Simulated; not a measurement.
# CH₄FGaS: two torsions

Program: an electronic-structure code. Level of theory: RHF/def2-SVP. These are calculated values, not measurements.

## 1. The starting structure

SMILES `FC[S][GaH2]`, 8 atoms, charge 0, spin multiplicity 1.

Atoms are counted from 1 here; the program's logs count them from 0.

Bond lengths: F1–C2 1.376 Å, C2–S3 1.839 Å, C2–H5 1.111 Å, C2–H6 1.111 Å, S3–Ga4 2.224 Å, Ga4–H7 1.573 Å, Ga4–H8 1.570 Å. Angles: F1–C2–S3 111.9°, F1–C2–H5 109.0°, F1–C2–H6 109.5°, S3–C2–H5 110.1°, S3–C2–H6 106.3°, H5–C2–H6 110.0°, C2–S3–Ga4 99.0°, S3–Ga4–H7 115.7°, S3–Ga4–H8 115.8°, H7–Ga4–H8 128.5°.

As a file:

| atom | x (Å) | y (Å) | z (Å) |
| --- | --- | --- | --- |
| F1 | 1.62492 | 0.56534 | -0.91561 |
| C2 | 0.89051 | 1.01622 | 0.15719 |
| S3 | 0.35801 | -0.36180 | 1.25209 |
| Ga4 | -1.14803 | -1.30600 | -0.08441 |
| H5 | 0.00330 | 1.56927 | -0.21847 |
| H6 | 1.51966 | 1.68638 | 0.78185 |
| H7 | -1.50850 | -0.49594 | -1.38392 |
| H8 | -1.73987 | -2.67347 | 0.41129 |

This geometry comes from a loose relaxation at PBE in a small basis, which is not shown.

## 3. Setting up the map

The axes are (1) dihedral F1–C2–S3–Ga4: 12 values from −180 to 150 °, periodic; (2) dihedral C2–S3–Ga4–H7: 12 values from −180 to 150 °, periodic.

Energies count from the relaxed molecule at the same level. Points are written as (first, second).

(The set-up runs are not shown.)

## 4. Point (−90°, −90°)

File input.yaml:

```yaml
crystal:
  periodic: [false, false, false]
  atoms:
    - { symbol: F, position_ang: [2.004565, 0.689374, -0.670772] }
    - { symbol: C, position_ang: [0.821779, 0.773721, -0.017932] }
    - { symbol: S, position_ang: [0.022286, -0.143412, 1.328575] }
    - { symbol: Ga, position_ang: [-0.671668, -1.259617, -0.472108] }
    - { symbol: H, position_ang: [0.04026, 0.952024, -0.756269] }
    - { symbol: H, position_ang: [0.8668, 1.772556, 0.412094] }
    - { symbol: H, position_ang: [-2.009713, -0.666248, -1.021059] }
    - { symbol: H, position_ang: [-0.526648, -2.819424, -0.519287] }
basis:
  gaussian: { orbitals: def2-SVP }
hamiltonian:
  xc: hf
output:
  forces: true
relax:
  f_tol: 0.02
  max_steps: 50
  escape_saddle: false
  constraints: [{ sites: [0, 1, 2, 3] }, { sites: [1, 2, 3, 6] }]
scf:
  lower_state_search: "off"
```

Started as:

```bash
dft run input.yaml --threads 1 --pin off --max-ram 2560MiB --backend cpu --events-out ev --progress --plain --runs-dir out
```

What time and memory should one allow on 1 thread of Arm Neoverse V1, shared host?

About 21 s, with a peak of 0.2 GiB.
